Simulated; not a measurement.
RaF2:

```
Ra F
1.0
     0.00000    3.18400    3.18400
     3.18400    0.00000    3.18400
     3.18400    3.18400    0.00000
Ra F
1 2
Direct
  0.00000 0.00000 0.00000
  0.75000 0.75000 0.75000
  0.25000 0.25000 0.25000
```

Base run:

| Item | Value |
| --- | --- |
| Program | unnamed code |
| Functional | PBEsol |
| Potentials or basis | all-electron LAPW, relativistic spinors |
| Cutoff | 199 eV |
| Density cutoff | 797 eV |
| Basis error allowed | 0.002 eV/atom |
| k mesh | 5 × 5 × 5 |
| Occupations | fermi-dirac, width 0.05 eV |
| Spin | spin-orbit coupling, no magnetisation |

Its results: band gap on the k mesh 5.74 eV, indirect (least direct gap 6.01 eV); pressure -1.1 GPa.

Problem. The run is repeated on the same cell with these changes: potentials or basis from all-electron LAPW, relativistic spinors to all-electron LAPW, scalar-relativistic; spin from spin-orbit coupling, no magnetisation to no spin polarisation. What comes out?

Solution. Band gap on the k mesh 5.96 eV, indirect (least direct gap 6.11 eV); pressure -1.0 GPa.

Spin-orbit coupling splits the band edges, which narrows the gap.

Caveats: spin-orbit coupling is left out, which moves the levels of the heavy elements (some runs).

Not every run made on this cell is shown here.

Wall time of the runs with 3 atoms in the input: PBEsol band structure, 4.2 s; PBEsol band structure with spin-orbit coupling, 26 s. They ran on 2 threads of Intel Xeon 6975P-C (Granite Rapids). Each time covers all that its run computed. The hosts were shared, so the times are rough. The program was a development build.
